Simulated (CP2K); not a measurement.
**AlH2Br (SMILES [H][Al]([H])[Br]) at PM6**

What is the vertical ionisation energy of AlH2Br at PM6? 

Program for the calculation: CP2K 2026.2.

2 further runs of the same task are left out: 1 that didn't finish, 1 set aside as unsound or not needed.

## (1) The system as given

AlH2Br has 4 atoms, charge 0, and is taken as a singlet. SMILES: `[H][Al]([H])[Br]`. Geometry: a GFN2-xTB relaxation, a rough one for these elements and not checked as a minimum.

Bond lengths: Al1–Br4 2.240 Å, Al1–H2 1.534 Å, Al1–H3 1.534 Å. Angles: H2–Al1–Br4 120.8°, H3–Al1–Br4 120.8°, H2–Al1–H3 118.4°.

## (2) Energy and forces at PM6

job.inp reads:

```
&GLOBAL
  PROJECT job
  RUN_TYPE ENERGY_FORCE
  PRINT_LEVEL MEDIUM
&END GLOBAL

&FORCE_EVAL
  METHOD QS
  &DFT
    &QS
      METHOD PM6
      EPS_DEFAULT 1.0E-10
      &SE
        &COULOMB
          CUTOFF [angstrom] 50
          RC_RANGE [angstrom] 0
        &END COULOMB
        &EXCHANGE
          CUTOFF [angstrom] 50
          RC_RANGE [angstrom] 0
        &END EXCHANGE
      &END SE
    &END QS
    # isolated system
    &POISSON
      PERIODIC NONE
      POISSON_SOLVER ANALYTIC
    &END POISSON
    # SCF settings
    &SCF
      SCF_GUESS ATOMIC
      EPS_SCF 1.0E-07
      MAX_SCF 50
      &OT
        MINIMIZER DIIS
        PRECONDITIONER FULL_ALL
      &END OT
      &OUTER_SCF
        EPS_SCF 1.0E-07
        MAX_SCF 10
      &END OUTER_SCF
    &END SCF
    # extra output
    &PRINT
      &MOMENTS
        PERIODIC F
        REFERENCE COM
        MAX_MOMENT 1
      &END MOMENTS
      &MO_CUBES
        NLUMO 5
        NHOMO -1
        WRITE_CUBE F
      &END MO_CUBES
      &HIRSHFELD OFF
      &END HIRSHFELD
    &END PRINT
  &END DFT
  &SUBSYS
    # vacuum box
    &CELL
      ABC 10.7 11.3 8
      PERIODIC NONE
    &END CELL
    &COORD
      UNIT bohr
      Al     0.1624409     0.2708355     0.0023433
      H      3.0611107     0.2668860     0.0225255
      H     -1.2105586     2.8234776    -0.0401189
      Br    -2.0129930    -3.3611992     0.0152312
    &END COORD
    &TOPOLOGY
      &CENTER_COORDINATES
      &END CENTER_COORDINATES
    &END TOPOLOGY
  &END SUBSYS
  &PRINT
    &FORCES ON
    &END FORCES
  &END PRINT
&END FORCE_EVAL
```

The run is started by

```console
$ OMP_NUM_THREADS=1 cp2k.psmp -i job.inp -o job.out
```

The log of the run:

```text
CP2K| version string:                                       CP2K version 2026.2
[...]
 GLOBAL| Method name                                                        CP2K
[...]
 GLOBAL| Run type                                                   ENERGY_FORCE
[...]
                             - Atoms:                                          4
[...]
                             - Spherical basis functions:                     20
[...]
 Number of electrons:                                                         12
[...]
     1 OT DIIS     0.15E+00    0.0     0.43469134        -8.4732327208 -8.47E+00
[...]
     5 OT DIIS     0.15E+00    0.0     0.00000004       -11.2290969921 -4.48E-13
  *** SCF run converged in     5 steps ***
  Core-core repulsion energy [eV]:                            218.50660920512041
  Core Hamiltonian energy [eV]:                              -472.35006845834022
  Two-electron integral energy [eV]:                         -103.43161872171135
  Electronic energy [eV]:                                    -524.06587781919586
  Total energy [eV]:                                         -305.55926861407545
  Atomic reference energy [eV]:                               306.64212918851825
  Heat of formation [kcal/mol]:                                24.97136005069193
[...]
 SE_DIPOLE| Moment [Debye]         -0.77712529      -1.29651009      -0.00316716
 SE_DIPOLE| Derivative [a.u.]       0.00000000       0.00000000       0.00000000
 *** WARNING in qs_scf_post_se.F:140 :: Printing of MO cube files not ***
 *** implemented for Semi-Empirical method.                           ***
 ENERGY| Total FORCE_EVAL ( QS ) energy [hartree]            -11.229096992083125
 FORCES| Atomic forces [hartree/bohr]
 FORCES|   Atom     x               y               z               |f|
 FORCES|      1 -3.43205653E-03 -5.70070064E-03 -1.76841615E-04   6.65644595E-03
 FORCES|      2  1.63731348E-02 -5.20579719E-03  2.66735076E-04   1.71828699E-02
 FORCES|      3 -1.23117356E-02  1.19759563E-02 -1.54058066E-04   1.71763238E-02
 FORCES|      4 -6.29342685E-04 -1.06945850E-03  6.41646057E-05   1.24255012E-03
 FORCES| Sum     1.38777878E-17  1.38777878E-17  6.50521303E-19
 FORCES| Total atomic force                                       1.96369337E-17
[...]
```

Wall time 0.64 s (1 thread of Arm Neoverse V1, shared host).

## (3) The doublet cation, same level

qs.inp reads:

```
&global
  project qs
  run_type ENERGY_FORCE
  print_level MEDIUM
&end global
&force_eval
  method QS
  &dft
    charge 1
    multiplicity 2
    spin_polarized T
    &qs
      method PM6
      eps_default 1.0E-10
      &se
        &coulomb
          cutoff [angstrom] 50
          rc_range [angstrom] 0
        &end coulomb
        &exchange
          cutoff [angstrom] 50
          rc_range [angstrom] 0
        &end exchange
      &end se
    &end qs
    &poisson
      periodic NONE
      poisson_solver ANALYTIC
    &end poisson
    &scf
      scf_guess ATOMIC
      eps_scf 1.0E-07
      max_scf 50
      &ot
        minimizer DIIS
        preconditioner FULL_SINGLE_INVERSE
      &end ot
      &outer_scf
        eps_scf 1.0E-07
        max_scf 8
      &end outer_scf
    &end scf
    # extra output
    &print
      &moments
        periodic F
        reference COM
        max_moment 1
      &end moments
      &mo_cubes
        nlumo 3
        nhomo -1
        write_cube F
      &end mo_cubes
      &hirshfeld OFF
      &end hirshfeld
    &end print
  &end dft
  &subsys
    &cell
      abc 10.7 11.3 8
      periodic NONE
    &end cell
    &coord
      UNIT bohr
      Al     0.1624409     0.2708355     0.0023433
      H      3.0611107     0.2668860     0.0225255
      H     -1.2105586     2.8234776    -0.0401189
      Br    -2.0129930    -3.3611992     0.0152312
    &end coord
    &topology
      &center_coordinates
      &end center_coordinates
    &end topology
  &end subsys
  # extra output
  &print
    &forces ON
    &end forces
  &end print
&end force_eval
```

The run is started by

```console
$ OMP_NUM_THREADS=1 cp2k.psmp -i qs.inp > qs.out 2>&1
```

The log of the run:

```text
CP2K| version string:                                       CP2K version 2026.2
[...]
 GLOBAL| Method name                                                        CP2K
[...]
 GLOBAL| Run type                                                   ENERGY_FORCE
[...]
                             - Atoms:                                          4
[...]
                             - Spherical basis functions:                     20
[...]
 Number of electrons:                                                          6
[...]
     1 OT DIIS     0.80E-01    0.0     0.16938854        -8.1171154540 -8.12E+00
[...]
     3 OT DIIS     0.80E-01    0.0     0.00000010       -10.8450087896 -2.49E-12
  *** SCF run converged in     3 steps ***
  Core-core repulsion energy [eV]:                            218.50660920512041
  Core Hamiltonian energy [eV]:                              -429.94470576067351
  Two-electron integral energy [eV]:                         -167.33920109362538
  Electronic energy [eV]:                                    -513.61430630748623
  Total energy [eV]:                                         -295.10769710236576
  Atomic reference energy [eV]:                               306.64212918851825
  Heat of formation [kcal/mol]:                               265.99034391087599
[...]
 SE_DIPOLE| Moment [Debye]         -0.87440706      -1.45937871      -0.00116294
 SE_DIPOLE| Derivative [a.u.]       0.00000000       0.00000000       0.00000000
 *** WARNING in qs_scf_post_se.F:140 :: Printing of MO cube files not ***
 *** implemented for Semi-Empirical method.                           ***
 ENERGY| Total FORCE_EVAL ( QS ) energy [hartree]            -10.845008789631635
 FORCES| Atomic forces [hartree/bohr]
 FORCES|   Atom     x               y               z               |f|
 FORCES|      1  1.65606260E-02  2.76396438E-02 -2.33417621E-04   3.22220224E-02
 FORCES|      2  1.83301828E-02 -1.26189672E-02  3.35634667E-04   2.22563830E-02
 FORCES|      3 -1.97863384E-02  1.01964384E-02 -2.23583677E-04   2.22602007E-02
 FORCES|      4 -1.51044704E-02 -2.52171150E-02  1.21366631E-04   2.93949425E-02
 FORCES| Sum    -3.46944695E-17 -3.46944695E-17  1.19262239E-18
 FORCES| Total atomic force                                       4.90798816E-17
[...]
```

It took 1.7 s on 1 thread of Arm Neoverse V1, shared host.

## (4) Outcome

At PM6:

| quantity | value |
| --- | --- |
| singlet AlH2Br: total energy | -11.22910 Eh |
| singlet AlH2Br: dipole moment | 1.51 D |
| singlet AlH2Br: heat of formation at this unrelaxed shape | 25.0 kcal/mol |
| singlet AlH2Br: largest force on an atom | 0.884 eV/Å |
| doublet cation: total energy | -10.84501 Eh |
| doublet cation: heat of formation at this unrelaxed shape | 266.0 kcal/mol |
| doublet cation: largest force on an atom | 1.657 eV/Å |
| vertical ionisation energy (to the doublet cation) | 10.452 eV |

In words: The vertical ionisation energy comes to 10.45 eV (241 kcal/mol). The largest force (singlet AlH2Br) is 0.88 eV/Å: the shape isn't a stationary point for this species at this level.
